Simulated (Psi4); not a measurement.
# wB97X-V/cc-pVDZ run of B2H4F2 (SMILES [BH2-]1[F+][BH2-][F+]1)

Aim: the vertical ionisation energy of B2H4F2 at wB97X-V/cc-pVDZ, from 2 runs. Input form: a Python script.

The calculation is run with Psi4 1.11.

2 further runs of the same task are left out: 2 set aside as unsound or not needed. Runs told in other sessions of the task aren't counted.

## Step 1: The structure to begin with

B2H4F2 has 8 atoms, charge 0, and is taken as a singlet. As SMILES, `[BH2-]1[F+][BH2-][F+]1`. Geometry: relaxed at PBE0-D4/def2-TZVP.

Bond lengths: B1–F2 1.538 Å, F2–B3 1.538 Å, B1–F4 1.538 Å, B3–F4 1.538 Å, B1–H5 1.190 Å, B1–H6 1.190 Å, B3–H7 1.190 Å, B3–H8 1.190 Å. Some angles: B1–F2–B3 91.9°, F2–B1–F4 88.1°, F2–B3–F4 88.1°, B1–F4–B3 91.9°, F2–B1–H5 110.0°, F2–B1–H6 110.0°, F4–B1–H5 110.0°, F4–B1–H6 110.0°, F2–B3–H7 110.0°, F2–B3–H8 110.0°.

## Step 2: A single-point energy at wB97X-V/cc-pVDZ

The input, b2f2h4.py:

```python
import psi4

psi4.set_memory(2200000000)
psi4.set_num_threads(1)
psi4.set_output_file('b2f2h4.out', False)

molecule = psi4.geometry("""
B     -0.92218635     1.79013756    -0.55520154
F      1.20432246     1.01289320     1.26725034
B      0.92218635    -1.78994859     0.55539051
F     -1.20337760    -1.01270423    -1.26819520
H     -0.06803014     2.94287049    -2.28713553
H     -2.72158356     2.47251766     0.60849181
H      2.72158356    -2.47384047    -0.60773592
H      0.06689630    -2.94192563     2.28713553
units au
symmetry c1
no_reorient
no_com
""")

options = {'basis': 'cc-pVDZ', 'puream': True, 'e_convergence': 1e-09, 'd_convergence': 1e-08, 'scf_type': 'pk', 'dft_radial_points': 99, 'dft_spherical_points': 590}
psi4.set_options(options)

energy_value, wavefunction = psi4.energy('wb97x-v', return_wfn=True)
print(f'wb97x-v energy: {energy_value:.10f} Eh')
```

Run with:

```
$ python b2f2h4.py
```

b2f2h4.out:

```text
[...]
  Running in c1 symmetry.
[...]
  Nuclear repulsion =  118.500675984207220
[...]
  Multiplicity = 1
[...]
  Nalpha       = 16
  Nbeta        = 16
[...]
    Number of basis functions: 76
[...]
   @RKS iter   1:  -251.75361545574106   -7.84417e-01   2.78614e-03 ADIIS/DIIS
[...]
   @RKS iter  10:  -251.77235675430197   -2.95586e-12   2.48598e-09 DIIS
[...]
    Orbital Energies [Eh]
    ---------------------
    Doubly Occupied:
       1A    -24.839154     2A    -24.839116     3A     -6.939147
       4A     -6.939112     5A     -1.423351     6A     -1.364627
       7A     -0.757105     8A     -0.738778     9A     -0.676868
      10A     -0.659474    11A     -0.584300    12A     -0.579247
      13A     -0.572832    14A     -0.510808    15A     -0.468880
      16A     -0.425516
[...]
  @RKS Final Energy:  -251.77235675430197
   => Energetics <=
    Nuclear Repulsion Energy =            118.5006759842072199
    One-Electron Energy =                -581.5535137232355964
    Two-Electron Energy =                 232.6507675248283249
    DFT Exchange-Correlation Energy =     -21.5003014914039596
    Empirical Dispersion Energy =           0.0000000000000000
    VV10 Nonlocal Energy =                  0.1300149513020588
    Total Energy =                       -251.7723567543019669
[...]
 Multipole Moments:
 ------------------------------------------------------------------------------------
     Multipole            Electronic (a.u.)      Nuclear  (a.u.)        Total (a.u.)
 ------------------------------------------------------------------------------------
 L = 1.  Multiply by 2.5417464519 to convert [e a0] to [Debye]
 Dipole X            :         -0.0073781            0.0073699           -0.0000082
 Dipole Y            :         -0.0020306            0.0022676            0.0002370
 Dipole Z            :          0.0069498           -0.0068030            0.0001468
 Magnitude           :                                                    0.0002789
[...]
```

The script printed:

```text
wb97x-v energy: -251.7723567543 Eh
```

Wall time 79 s (1 thread of Intel Xeon 6975P-C (Granite Rapids), shared host); peak memory 1.3 GiB.

## Step 3: The doublet cation at the same level

The input, run.py:

```python
import psi4

psi4.set_memory(2200000000)
psi4.set_num_threads(1)
psi4.set_output_file('run.log', False)

geom = psi4.geometry("""
1 2
B     -0.488000     0.947300    -0.293800
F      0.637300     0.536000     0.670600
B      0.488000    -0.947200     0.293900
F     -0.636800    -0.535900    -0.671100
H     -0.036000     1.557300    -1.210300
H     -1.440200     1.308400     0.322000
H      1.440200    -1.309100    -0.321600
H      0.035400    -1.556800     1.210300
units angstrom
symmetry c1
no_reorient
no_com
""")

psi4.set_options({
    'reference': 'uks',
    'puream': True,
    'e_convergence': 1e-09,
    'd_convergence': 1e-08,
    'scf_type': 'pk',
    'dft_radial_points': 99,
    'dft_spherical_points': 590,
    'maxiter': 100,
})

e_tot = psi4.energy('wb97x-v/cc-pVDZ', molecule=geom)
print(f'total energy {e_tot:.8f} hartree = {e_tot * 27.211386:.5f} eV')
```

Run with:

```
$ python run.py
```

run.log:

```text
[...]
  Running in c1 symmetry.
[...]
  Nuclear repulsion =  118.500675990828697
[...]
  Multiplicity = 2
[...]
  Nalpha       = 16
  Nbeta        = 15
[...]
    Number of basis functions: 76
[...]
   @UKS iter   1:  -251.30762185676454   -3.38423e-01   2.50407e-03 ADIIS/DIIS
[...]
   @UKS iter  12:  -251.33480377541372   -1.90425e-12   4.88488e-09 DIIS
[...]
   @S^2 Observed:                7.541532751E-01
[...]
    Orbital Energies [Eh]
    ---------------------
    Alpha Occupied:
       1A    -25.127830     2A    -25.127810     3A     -7.215292
       4A     -7.215239     5A     -1.702105     6A     -1.643003
       7A     -1.030008     8A     -1.008959     9A     -0.948472
      10A     -0.939892    11A     -0.867819    12A     -0.848705
      13A     -0.845759    14A     -0.785419    15A     -0.750230
      16A     -0.708581
    Alpha Virtual:
      17A     -0.141902    18A     -0.072419    19A     -0.056508
      20A     -0.015735    21A      0.018179    22A      0.038440
      23A      0.057647    24A      0.077097    25A      0.096250
[...]
  @UKS Final Energy:  -251.33480377541372
   => Energetics <=
    Nuclear Repulsion Energy =            118.5006759908286966
    One-Electron Energy =                -572.8693960261425673
    Two-Electron Energy =                 224.1867064371674587
    DFT Exchange-Correlation Energy =     -21.2796018191607388
    Empirical Dispersion Energy =           0.0000000000000000
    VV10 Nonlocal Energy =                  0.1268116418934222
    Total Energy =                       -251.3348037754137181
  UHF NO Occupations:
  HONO-2 :   14  A 1.9994690
  HONO-1 :   15  A 1.9993852
[...]
 Multipole Moments:
 ------------------------------------------------------------------------------------
     Multipole            Electronic (a.u.)      Nuclear  (a.u.)        Total (a.u.)
 ------------------------------------------------------------------------------------
 L = 1.  Multiply by 2.5417464519 to convert [e a0] to [Debye]
 Dipole X            :         -0.0072179            0.0073699            0.0001520
 Dipole Y            :         -0.0025919            0.0022677           -0.0003242
 Dipole Z            :          0.0071500           -0.0068030            0.0003470
 Magnitude           :                                                    0.0004986
[...]
```

On the terminal:

```text
total energy -251.33480378 hartree = -6839.16836 eV
```

Wall time 96 s (1 thread of Intel Xeon 6975P-C (Granite Rapids), shared host); peak memory 1.3 GiB.

## Step 4: Outcome

At wB97X-V/cc-pVDZ:

```
                                          quantity          value
                      singlet B2H4F2: total energy  -251.77236 Eh
                     singlet B2H4F2: dipole moment         0.00 D
                       singlet B2H4F2: HOMO energy      -11.58 eV
                       singlet B2H4F2: LUMO energy        2.64 eV
                     singlet B2H4F2: HOMO–LUMO gap       14.22 eV
                      doublet cation: total energy  -251.33480 Eh
doublet cation: HOMO energy (highest over α and β)      -18.42 eV
 doublet cation: LUMO energy (lowest over α and β)      -12.25 eV
                              doublet cation: ⟨S²⟩          0.754
vertical ionisation energy (to the doublet cation)      11.906 eV
```

In words: Removing an electron at fixed nuclei costs 11.91 eV (1149 kJ/mol). The negative HOMO energy of the first species, 11.58 eV, lies 0.33 eV below that difference.
